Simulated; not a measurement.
# Ca2TaO2: what a guessed cell relaxes into, part 2 of 2

Aim: relax a trial structure of Ca2TaO2 and see where it ends.

DFT PBE, scalar-relativistic, plane waves, PAW. Earlier steps stand in the parts before.

## Step 5: Final relaxation

The end of the coarse run is made exact in the group found at a tolerance of 0.06 Å and reduced to its primitive cell.

input.yaml reads:

```yaml
crystal:
  lattice:
    - [6.622156933, 0.0, 0.0]
    - [0.0, 6.622156933, 0.0]
    - [0.0, 0.0, 3.3179592145]
  atoms:
    - { symbol: Ca, position: [0.1528835743, 0.6528835743, 0.5] }
    - { symbol: Ca, position: [0.3471164257, 0.1528835743, 0.5] }
    - { symbol: Ca, position: [0.8471164257, 0.3471164257, 0.5] }
    - { symbol: Ca, position: [0.6528835743, 0.8471164257, 0.5] }
    - { symbol: Ta, position: [0.0, 0.0, 0.0], spin: 0.65 }
    - { symbol: Ta, position: [0.5, 0.5, 0.0], spin: 0.65 }
    - { symbol: O, position: [0.3309694069, 0.8309694069, 0.0] }
    - { symbol: O, position: [0.1690305931, 0.3309694069, 0.0] }
    - { symbol: O, position: [0.6690305931, 0.1690305931, 0.0] }
    - { symbol: O, position: [0.8309694069, 0.6690305931, 0.0] }
basis:
  ecutwfc: 420
kpoints:
  mp_grid: { grid: [6, 6, 12] }
hamiltonian:
  xc: pbe
scf:
  occupations: { method: gaussian, width: 0.1 }
output:
  forces: true
  stress: true
  eigenvalues: true
  populations: true
  write_density: true
  write_potential: true
  elf: true
  volumetric_format: npy
magnetization:
  spin_polarized: true
relax:
  adjacent_minimum: "off"
  f_tol: 0.01
  max_steps: 80
  cell: { stress_tol: 0.05 }
```

Run with:

```sh
dft run input.yaml --threads 1 --pin off --max-ram 2560MiB --backend cpu --events-out ev --progress --plain --runs-dir out
```

Standard output:

```text
Warning: RAYON_NUM_THREADS=1 ignored (pool sized by the plan → 1); use --threads N
Engine: dft, x86_64-unknown-linux-gnu
Pseudopotentials: kind: paw
Pseudopotential: Ca, paw, valence charge 10, recommended cutoff 420 eV (normal), Ca.paw
Pseudopotential: Ta, paw, valence charge 13, recommended cutoff 420 eV (normal), Ta.paw
Pseudopotential: O, paw, valence charge 6, recommended cutoff 420 eV (normal), O.paw
Functional definition: PBE
  parameter kappa = 0.804
  parameter beta = 0.06672455060314922
  exchange = pbe_x(kappa = kappa, mu = beta*pi^2/3)
  correlation = pbe_c(beta = beta)
Crystal: 10 atoms, lattice volume = 145.502 Å³
Basis set: ecut = 420 eV, 2875 PW (Γ), exchange–correlation on 90×90×48 points (8 copies of the dense FFT grid, shifted against one another)
Bands: 56, of which v1, the nominal top of the filled ones, is band 45 counted from 1 (44 counted from 0)
Symmetry: 16 space group operations
Space group: P4/mbm (ITA 127), of the structure as read, at distance tolerance 5.3e-5 Å
Magnetic group: BNS 127.387 (UNI 1047), of the structure as read, at distance tolerance 5.3e-5 Å
k-points: 70 of 432
Non-local potential: Ca, projectors of the file, l = 0: 3, l = 1: 2, l = 2: 2
Non-local potential: Ta, projectors of the file, l = 0: 3, l = 1: 2, l = 2: 2, l = 3: 1
Non-local potential: O, projectors of the file, l = 0: 2, l = 1: 2, l = 2: 1
PAW form: soft (Blöchl's): semilocal exchange-correlation on the pseudo side does not see the compensation charge
PAW one-centre angular grid: Ca, 110 points (default); XC on 64 Gauss nodes
PAW one-centre angular grid: Ta, 590 points (default); XC on 64 Gauss nodes
PAW one-centre angular grid: O, 110 points (default); XC on 64 Gauss nodes
Initial density: superposition of atomic densities (chi_scale 0.1, normalization cell, long waves kept (reshape's long-wave potential 0.02 eV rms))
Starting moments: Σ|m| = 1.3 μB on 2 of 10 sites
Initial wavefunctions: pseudopotential atomic-orbital guess
Functional: x = pbe(κ = 0.804, μ = 0.2195149727645171), c = pbe(β = 0.06672455060314922)
SCF iter   1: F=—  HF=-29414.071323 eV  |F-HF|=—  |Δ(HF+E_count)|=         —  Δρ=9.13e-2 (↑9.13e-2 ↓9.10e-2)  dr2=5.89e1  dr2_m=2.35e-2  M=0.976 μB ∫|m|=1.022 μB  β_m=0.30  ethr=3.10e-3  ⟨swp⟩=9.9  Hψ=39473  notcnv=0
Mixer restart at iter 1: flushing history
preconditioner: auto → Kerker (q_TF=auto, 2.518 Å⁻¹)  [metal: Δε(μ)=0.003 eV  Ē_g=14.006 eV  σ=0.100 eV  W_gap=0.02  n_scr=38 (ndim 8)  ℏωp=25.0 eV  f_vac=0.000  D(μ)=6.12/eV (n_scr^D=50)]
spin=Collinear: Kerker preconditioning applied to the charge; magnetization (m = ρ↑ − ρ↓) channel mixes plain (no charge-response kernel on spin).
SCF iter   2: F=—  HF=-29405.413992 eV  |F-HF|=—  |Δ(HF+E_count)|=    8.66e0  Δρ=2.69e-2 (↑2.67e-2 ↓2.69e-2)  dr2=7.55e0  dr2_m=1.89e-2  M=1.274 μB ∫|m|=1.293 μB  β_m=0.35  ethr=3.10e-3  ⟨swp⟩=4.0  Hψ=16704  notcnv=0  defer=509
SCF iter   3: F=—  HF=-29404.316749 eV  |F-HF|=—  |Δ(HF+E_count)|=    1.10e0  Δρ=1.57e-2 (↑1.57e-2 ↓1.53e-2)  dr2=2.51e0  dr2_m=2.00e-2  M=1.470 μB ∫|m|=1.485 μB  β_m=0.68  ethr=3.10e-3  ⟨swp⟩=2.9  Hψ=12669  notcnv=0  defer=531
SCF iter   4: F=—  HF=-29403.771504 eV  |F-HF|=—  |Δ(HF+E_count)|=   5.45e-1  Δρ=5.59e-3 (↑5.59e-3 ↓3.96e-3)  dr2=1.82e-1  dr2_m=5.26e-3  M=1.882 μB ∫|m|=1.906 μB  β_m=0.84  ethr=2.79e-3  ⟨swp⟩=4.5  Hψ=15468  notcnv=0  defer=534
SCF iter   5: F=—  HF=-29403.790018 eV  |F-HF|=—  |Δ(HF+E_count)|=         —  Δρ=2.87e-3 (↑2.87e-3 ↓2.65e-3)  dr2=2.37e-2  dr2_m=7.92e-3  M=2.304 μB ∫|m|=2.335 μB  β_m=0.84  ethr=2.02e-4  ⟨swp⟩=2.8  Hψ=12404  notcnv=0  defer=519
Mixer restart at iter 5: flushing history
SCF iter   6: F=—  HF=-29403.794288 eV  |F-HF|=—  |Δ(HF+E_count)|=   4.27e-3  Δρ=1.64e-3 (↑1.64e-3 ↓1.47e-3)  dr2=9.81e-3  dr2_m=2.47e-3  M=2.454 μB ∫|m|=2.493 μB  β_m=0.92  ethr=2.63e-5  ⟨swp⟩=2.3  Hψ=10991  notcnv=0  defer=519
SCF iter   7: F=—  HF=-29403.796371 eV  |F-HF|=—  |Δ(HF+E_count)|=   2.08e-3  Δρ=7.86e-4 (↑7.02e-4 ↓7.86e-4)  dr2=2.67e-3  dr2_m=4.57e-5  M=2.642 μB ∫|m|=2.690 μB  β_m=0.80  ethr=1.09e-5  ⟨swp⟩=2.0  Hψ=11897  notcnv=0  defer=519
SCF iter   8: F=—  HF=-29403.795878 eV  |F-HF|=—  |Δ(HF+E_count)|=   4.93e-4  Δρ=2.78e-4 (↑2.78e-4 ↓2.02e-4)  dr2=3.32e-4  dr2_m=1.41e-5  M=2.671 μB ∫|m|=2.721 μB  β_m=0.79  ethr=2.97e-6  ⟨swp⟩=2.0  Hψ=10766  notcnv=0  defer=519
SCF iter   9: F=—  HF=-29403.795853 eV  |F-HF|=—  |Δ(HF+E_count)|=   2.47e-5  Δρ=6.86e-5 (↑6.12e-5 ↓6.86e-5)  dr2=2.44e-5  dr2_m=2.77e-6  M=2.676 μB ∫|m|=2.726 μB  β_m=0.89  ethr=3.69e-7  ⟨swp⟩=2.0  Hψ=10125  notcnv=0  defer=519
SCF iter  10: F=—  HF=-29403.795849 eV  |F-HF|=—  |Δ(HF+E_count)|=   4.24e-6  Δρ=2.43e-5 (↑2.25e-5 ↓2.43e-5)  dr2=1.53e-6  dr2_m=5.10e-7  M=2.674 μB ∫|m|=2.724 μB  β_m=0.95  ethr=2.71e-8  ⟨swp⟩=2.0  Hψ=10240  notcnv=0  defer=519
SCF iter  11: F=—  HF=-29403.795850 eV  |F-HF|=—  |Δ(HF+E_count)|=   1.09e-6  Δρ=7.00e-6 (↑7.00e-6 ↓5.44e-6)  dr2=1.80e-7  dr2_m=2.48e-8  M=2.673 μB ∫|m|=2.722 μB  β_m=0.97  ethr=1.70e-9  ⟨swp⟩=2.0  Hψ=13790  notcnv=0  defer=519
SCF iter  12: F=—  HF=-29403.795850 eV  |F-HF|=—  |Δ(HF+E_count)|=   4.83e-8  Δρ=1.76e-6 (↑1.61e-6 ↓1.76e-6)  dr2=1.82e-8  dr2_m=1.03e-9  M=2.672 μB ∫|m|=2.722 μB  β_m=0.99  ethr=1.99e-10  ⟨swp⟩=2.6  Hψ=14589  notcnv=0  defer=519
SCF iter  13: F=-29403.795850 eV  HF=-29403.795850 eV  |F-HF|=1.58e-9  |Δ(HF+E_count)|=   1.37e-8  Δρ=7.65e-7 (↑7.37e-7 ↓7.65e-7)  dr2=3.64e-9  dr2_m=1.95e-10  M=2.672 μB ∫|m|=2.722 μB  ethr=2.02e-11  ⟨swp⟩=15.9  Hψ=55121  notcnv=0
SCF 1 converged in 13 iterations: F = -29403.795850 eV  dr2 = 3.64e-9
relax step   1: F+E_penalty+E_count = -29403.79585028 eV  Δ(F+E_penalty+E_count) = +0.000e0 eV  max|allowed force component| = 1.270e-2 eV/Å  Δτ_max = 0.0000 Å  P = -0.401 GPa  Ω = 145.502 Å³  (13 SCF iters, dr2 threshold 1.00e-7 eV, accepted)
[... 16 lines left out ...]
relax step   2: F+E_penalty+E_count = -29403.80108172 eV  Δ(F+E_penalty+E_count) = -5.231e-3 eV  max|allowed force component| = 1.956e-2 eV/Å  Δτ_max = 0.0029 Å  P = +0.263 GPa  Ω = 144.350 Å³  energy of the carried Pulay correction = +2.494e-3 eV  (7 SCF iters, dr2 threshold 1.00e-6 eV, accepted)
[... 12 lines left out ...]
relax step   3: F+E_penalty+E_count = -29403.80066914 eV  Δ(F+E_penalty+E_count) = +4.126e-4 eV  max|allowed force component| = 1.088e-2 eV/Å  Δτ_max = 0.0013 Å  P = -0.009 GPa  Ω = 144.746 Å³  energy of the carried Pulay correction = +1.635e-3 eV  (7 SCF iters, dr2 threshold 4.40e-7 eV, accepted)
[... 12 lines left out ...]
relax step   4: F+E_penalty+E_count = -29403.80067536 eV  Δ(F+E_penalty+E_count) = -6.219e-6 eV  max|allowed force component| = 4.457e-3 eV/Å  Δτ_max = 0.0022 Å  P = -0.038 GPa  Ω = 144.774 Å³  energy of the carried Pulay correction = +1.574e-3 eV  (7 SCF iters, dr2 threshold 7.39e-9 eV, accepted)
[... 11 lines left out ...]
relax step   5: F+E_penalty+E_count = -29403.80096051 eV  Δ(F+E_penalty+E_count) = -2.852e-4 eV  max|allowed force component| = 1.846e-3 eV/Å  Δτ_max = 0.0013 Å  P = +0.005 GPa  Ω = 144.658 Å³  energy of the carried Pulay correction = +1.827e-3 eV  (6 SCF iters, dr2 threshold 7.56e-9 eV, accepted)
[... 11 lines left out ...]
relax step   6: F+E_penalty+E_count = -29403.79911764 eV  Δ(F+E_penalty+E_count) = +1.843e-3 eV  max|allowed force component| = 1.862e-3 eV/Å  Δτ_max = 0.0000 Å  P = -0.017 GPa  Ω = 144.658 Å³  stress off target by 3.61e-2 GPa  SCF on the basis re-selected at this cell (its energy is not comparable with the rows above)  (6 SCF iters)
basis re-selected at this cell: Δ(F+E_penalty+E_count) = +1.843e-3 eV, ΔP = -0.022 GPa vs the last step (what re-selecting the basis moved, of the pressure what is left beyond the Pulay correction that the steps carried, after the strain that the cell walked since its last selection, with what the two solves' SCF thresholds leave and, on support functions, any second-order correction that the steps lacked; it is no measure of the basis error at this ecutwfc). This SCF's stress stands 3.61e-2 GPa from its target on what of the cell is left free (relax.cell.stress_tol is 5.00e-2 GPa) and its largest allowed force component is 1.86e-3 eV/Å (relax.f_tol is 1.00e-2 eV/Å): within both
an SCF from antiferromagnetic starting moments (0.00, 0.00, 0.00, 0.00, -0.74, 0.74, 0.00, 0.00, 0.00, 0.00 Bohr magnetons, atom by atom) was not made, so that it is not known whether that order lies lower: the deck asks for what bars it, or types moments that do (magnetization.spin_polarized, in the input reference, names some of the keys), or the run goes by scf.lower_state_search: light, the default, which as a rule tries one only behind a close that has lost an order of both signs, or on which an open d or half-filled 4f shell of a PAW file has lost a moment that was set nearer to Hund's than to what is left; or, under a Hubbard U, one that names an f shell that the input leaves bare beside given moments, or a larger moment for a shell of low spin that is given one. standard, with a start from the atoms, tries one behind each close (in a relaxation, ahead of its steps or at their end). To set out from that order, type those moments (crystal.atoms[].spin; where shells were raised to Hund's moment, beside crystal.symmetry.detect: false) under scf.lower_state_search: light. The bands of the close that named these starting moments, or of the one ahead of a search that led to it (under cold or Methfessel-Paxton smearing those of the Gaussian ahead of it) read a cost of +12.15 meV for the turn to them, carried on from a small turn (+12.15 by the pairs of d shells alone)
SCF converged after 6 iterations
Magnetization: 2.5762 μB (46.2881 up, 43.7119 down)
Absolute magnetization: 2.6310 μB (∫|ρ↑−ρ↓|, with the PAW one-centre terms)
Spin contamination: 0.0105 ħ² per cell (⟨S²⟩ above its minimum at these occupations)
Per-site moments (μB) at R_I (Å): [(0.04476318365509293, 0.969571813670306), (0.04476318365509296, 0.9695718136703063), (0.04476318365509292, 0.9695718136703062), (0.04476318365509299, 0.9695718136703058), (0.5513838334503701, 1.0171240347601416), (0.5513838334503706, 1.0171240347601418), (0.02405396634526737, 0.969571813670306), (0.024053966345267404, 0.9695718136703063), (0.024053966345267342, 0.9695718136703062), (0.024053966345267234, 0.9695718136703058)]
Free energy (F): -29403.799118 eV
Harris-Foulkes:  -29403.799118 eV  (|F-HF|=1.46e-11)
Internal energy: -29403.772148 eV  (E = F + TS)
E sigma→0 (E₀):  -29403.785633 eV
Entropy (-TS):   -0.026970 eV (-2.697 meV/atom)
Fermi energy:    13.541682 eV
--- Per-component energies (eV) ---
  E_band       = -619.246771
  E_kinetic    = 2560.256032
  E_local      = -4642.382262  (includes V_loc(G=0)·N_el)
  E_nonlocal   = 477.789760
  E_hartree    = 1543.917955
  E_xc         = -1287.439503
  E_vxc        = -1478.306154  (∫ρ·V_xc dr)
  E_paw        = -20857.384794  (= ΣΔE_a)
  E_vpaw       = -624.449840  (= ΣTr[D̂ρ^β])
  E_aug_tail   = 0.009867  (compensation charges beyond the density's cutoff)
  E_ewald      = -7198.539204
  E_smearing   = -0.026970  (= −TS)
  E_closure    = 0.000000  (closes the sum)
  Σ components = -29403.799118   (vs F -29403.799118, Δ=0.00e0)
--- Forces (eV/Å), atoms counted from 1 ---
  atom   1  Ca     0.00186234     0.00186234     0.00000000
  atom   2  Ca    -0.00186234     0.00186234     0.00000000
  atom   3  Ca    -0.00186234    -0.00186234     0.00000000
  atom   4  Ca     0.00186234    -0.00186234     0.00000000
  atom   5  Ta     0.00000000     0.00000000     0.00000000
  atom   6  Ta     0.00000000    -0.00000000     0.00000000
  atom   7  O     -0.00073988    -0.00073988     0.00000000
  atom   8  O      0.00073988    -0.00073988     0.00000000
  atom   9  O      0.00073988     0.00073988     0.00000000
  atom  10  O     -0.00073988     0.00073988     0.00000000
  max |Σ_I F_I| component: 3.69e-18 eV/Å
--- Stress (GPa, compression-positive) ---
       -0.007298       0.000000       0.000000
        0.000000      -0.007298       0.000000
        0.000000       0.000000      -0.036062
  P = ⅓ Tr σ = -0.0169 GPa (-0.169 kbar)
--- Band table (eV; the first three rows and the last of 140) ---
  k-point 0 ↑: bands = ["-54.8860", "-54.8859", "-27.4099", "-27.3685", "-27.2977", "-27.2977", "-21.6851", "-21.6851", "-21.6711", "-21.6711", "-21.0508", "-21.0493", "-9.3277", "-8.8130", "-8.6966", "-8.6966", "-8.5009", "-8.3653", "-8.3103", "-8.2824", "-8.2697", "-8.2697", "-8.2388", "-8.2388", "-5.9529", "-5.2363", "-5.2363", "-5.1778", "6.7416", "6.7438", "7.3760", "7.8231", "7.8231", "8.5881", "8.9078", "9.0116", "9.0116", "9.0234", "9.0234", "9.4191", "9.5081", "10.7443", "12.6478", "12.8273", "13.1892", "14.1346", "14.1346", "15.0682", "15.0682", "15.1633", "15.4791", "15.6170", "15.6170", "16.2658", "16.2658", "16.5618"]
[... 3 lines left out ...]
--- Relaxed structure (5 steps of the walk, 5 accepted, 1 SCFs on fresh bases) ---
  F+E_penalty+E_count = -29403.79911764 eV   max|allowed force component| = 1.862e-3 eV/Å   (the final SCF, on the basis selected at the relaxed cell)
  cell:  # Å, volume = 144.6576 Å³
    - [6.630621410728679, -7.577628604006113e-36, 0.0]
    - [-7.577628604006113e-36, 6.630621410728679, 0.0]
    - [0.0, 0.0, 3.2902795341106286]
  atoms:
    - { symbol: Ca, position: [0.1524894696616634, 0.6524894696616634, 0.5] }
    - { symbol: Ca, position: [0.34751053033833673, 0.1524894696616634, 0.5] }
    - { symbol: Ca, position: [0.8475105303383367, 0.34751053033833673, 0.5] }
    - { symbol: Ca, position: [0.6524894696616634, 0.8475105303383367, 0.5] }
    - { symbol: Ta, position: [-2.783298118533669e-20, -1.800957606110016e-20, 0.0] }
    - { symbol: Ta, position: [0.5, 0.5, 0.0] }
    - { symbol: O, position: [0.3315175412931471, 0.8315175412931469, 0.0] }
    - { symbol: O, position: [0.16848245870685297, 0.3315175412931471, 0.0] }
    - { symbol: O, position: [0.6684824587068532, 0.16848245870685297, 0.0] }
    - { symbol: O, position: [0.8315175412931469, 0.6684824587068532, 0.0] }
--- Löwdin populations: 10 sites ---
  site symbol       q [e]    m [muB]
     0     Ca      8.3801     0.0224
     1     Ca      8.3801     0.0224
     2     Ca      8.3801     0.0224
     3     Ca      8.3801     0.0224
     4     Ta     13.1457     1.0687
     5     Ta     13.1457     1.0687
     6      O      7.0655     0.0216
     7      O      7.0655     0.0216
     8      O      7.0655     0.0216
     9      O      7.0655     0.0216
  spilling = 0.021402 (of n_electrons = 90.000000)
```

Wall time 20 min (1 thread of Intel Xeon at 2.50GHz (Skylake/Cascade Lake), shared host); peak memory 1 GiB.

Relaxation path:

| step | energy from step 1 (eV/cell) | largest force component (eV/Å) | pressure (GPa) | volume (Å³) |
| --- | --- | --- | --- | --- |
| 1 | 0.0000 | 0.0127 | -0.40 | 145.50 |
| 2 | -0.0052 | 0.0196 | 0.26 | 144.35 |
| 3 | -0.0048 | 0.0109 | -0.01 | 144.75 |
| 4 | -0.0048 | 0.0045 | -0.04 | 144.77 |
| 5 | -0.0051 | 0.0018 | 0.00 | 144.66 |
| 6 | -0.0033 | 0.0019 | -0.02 | 144.66 |

Step 1 is the start. Step 6 repeats the geometry before it on a plane-wave basis chosen anew for that cell, so its energy need not be comparable with the rows above.

|  | before | after | change |
| --- | --- | --- | --- |
| a (Å) | 6.622 | 6.631 | +0.1 % |
| b (Å) | 6.622 | 6.631 | +0.1 % |
| c (Å) | 3.318 | 3.290 | -0.8 % |
| volume (Å³/atom) | 14.55 | 14.47 | -0.6 % |
| shortest distance (Å) | 2.352 | 2.350 | -0.1 % |
| space group (0.01 Å) | P4/mbm | P4/mbm | same |

Forces and stress were held to the start's 16 operations: a distortion of lower symmetry was not tested.

Per atom:

```csv
atom,moment in the atom's sphere (μB),Löwdin electrons
Ca1,0.04,8.38
Ca2,0.04,8.38
Ca3,0.04,8.38
Ca4,0.04,8.38
Ta5,0.55,13.15
Ta6,0.55,13.15
O7,0.02,7.07
O8,0.02,7.07
O9,0.02,7.07
O10,0.02,7.07
```

The Löwdin counts miss 1.93 of the 90 electrons, which the atomic orbitals do not span, so they are no charges.

Density in a lattice plane of the grid's cell (edges 6.63 and 6.63 Å, at 0.000 of the third edge), which holds Ta and O.

Values in e/Å³, 12 rows by 12 columns:
```
3.74 1.73 0.29 0.87 2.23 0.78 0.13 0.05 0.06 0.11 0.27 1.73
0.41 0.27 0.31 2.57 7.21 2.23 0.20 0.06 0.08 0.19 0.31 0.29
0.18 0.11 0.19 0.98 2.57 0.87 0.18 0.11 0.19 0.98 2.57 0.87
0.20 0.06 0.08 0.19 0.31 0.29 0.41 0.27 0.31 2.57 7.21 2.23
0.13 0.05 0.06 0.11 0.27 1.73 3.74 1.73 0.29 0.87 2.23 0.78
0.07 0.13 0.20 0.18 0.41 3.74 3.08 3.74 0.41 0.18 0.20 0.13
0.13 0.78 2.23 0.87 0.29 1.73 3.74 1.73 0.27 0.11 0.06 0.05
0.20 2.23 7.21 2.57 0.31 0.27 0.41 0.29 0.31 0.19 0.08 0.06
0.18 0.87 2.57 0.98 0.19 0.11 0.18 0.87 2.57 0.98 0.19 0.11
0.41 0.29 0.31 0.19 0.08 0.06 0.20 2.23 7.21 2.57 0.31 0.27
3.74 1.73 0.27 0.11 0.06 0.05 0.13 0.78 2.23 0.87 0.29 1.73
3.08 3.74 0.41 0.18 0.20 0.13 0.07 0.13 0.20 0.18 0.41 3.74
```
Columns run along the first of these edges and rows up along the second, over one cell in 12 and 12 even steps from the bottom left corner. Atoms in the plane (fractional): Ta at (1.00, 1.00), Ta at (0.50, 0.50), O at (0.33, 0.83), O at (0.17, 0.33), O at (0.67, 0.17), O at (0.83, 0.67).

ELF in the same plane.

Values, 12 rows by 12 columns:
```
0.71 0.54 0.12 0.73 0.81 0.79 0.27 0.03 0.05 0.15 0.20 0.54
0.21 0.20 0.41 0.79 0.32 0.81 0.42 0.05 0.06 0.31 0.41 0.12
0.24 0.15 0.31 0.77 0.79 0.73 0.24 0.15 0.31 0.77 0.79 0.73
0.42 0.05 0.06 0.31 0.41 0.12 0.21 0.20 0.41 0.79 0.32 0.81
0.27 0.03 0.05 0.15 0.20 0.54 0.71 0.54 0.12 0.73 0.81 0.79
0.06 0.27 0.42 0.24 0.21 0.71 0.00 0.71 0.21 0.24 0.42 0.27
0.27 0.79 0.81 0.73 0.12 0.54 0.71 0.54 0.20 0.15 0.05 0.03
0.42 0.81 0.32 0.79 0.41 0.20 0.21 0.12 0.41 0.31 0.06 0.05
0.24 0.73 0.79 0.77 0.31 0.15 0.24 0.73 0.79 0.77 0.31 0.15
0.21 0.12 0.41 0.31 0.06 0.05 0.42 0.81 0.32 0.79 0.41 0.20
0.71 0.54 0.20 0.15 0.05 0.03 0.27 0.79 0.81 0.73 0.12 0.54
0.00 0.71 0.21 0.24 0.42 0.27 0.06 0.27 0.42 0.24 0.21 0.71
```
Columns run along the first of these edges and rows up along the second, over one cell in 12 and 12 even steps from the bottom left corner. Atoms in the plane (fractional): Ta at (1.00, 1.00), Ta at (0.50, 0.50), O at (0.33, 0.83), O at (0.17, 0.33), O at (0.67, 0.17), O at (0.83, 0.67).

Both are smooth fields of the valence electrons: close to the nuclei they are not physical.

Spin density (up less down) in a lattice plane of the grid's cell (edges 6.63 and 6.63 Å, at 0.000 of the third edge), which holds Ta and O.

Ten even steps from '0' (-0.03 e/Å³) to '9' (0.28 e/Å³):
```
442221101111111111235883
894111001211111111123322
564211002311111111111112
333211121000111111111111
121111111001121111111001
111111111111333211121000
111111111112564211002311
111111123322894111001211
111111235883442221101111
111111124774347742111111
111110112224438853211111
111210011149822332111111
111320011246521111111111
100012111233311111111111
110011111112110011111112
311111111111100012111233
521111111111111320011246
822332111111111210011149
438853211111111110112224
347742111111111111124774
```
Columns run along the first of these edges and rows up along the second, over one cell in 24 and 20 even steps from the bottom left corner. Atoms in the plane (fractional): Ta at (1.00, 1.00), Ta at (0.50, 0.50), O at (0.33, 0.83), O at (0.17, 0.33), O at (0.67, 0.17), O at (0.83, 0.67).

Maxima of ELF outside the ion cores: 0.85 in the shell around O, 0.6 Å from O; 0.64 between the atoms, 1.7 Å from Ta.

## Step 6: Summary of results

What follows sums up all 2 parts. Changes of volume or cell count from the first structure of part 1.

```
                                                              quantity                                                                      value
                                symmetry at the end (tolerance 0.05 Å)                                               space group P4/mbm (No. 127)
                                                     conventional cell  a = 6.631 Å, b = 6.631 Å, c = 3.290 Å, α = 90.00°, β = 90.00°, γ = 90.00°
                                                                volume                                                              14.47 Å³/atom
energy over the elements (uncorrected; H, N, O, F and Cl as molecules)                                                              -1.20 eV/atom
                                                       gap on the mesh                                                               none (metal)
                                                          total moment                                                               2.58 μB/cell
```

**Reading.** The space group P4/mbm (No. 127) is kept, and the volume per atom shrinks by 11.1 % from the first guess. It lies below the elements, which doesn't yet make it stable: competing phases were not computed in this session. No finished test with a distortion of lower symmetry is shown, so the end may be a saddle point. Spin-orbit coupling is left out for Ta. Other magnetic orders were not searched.
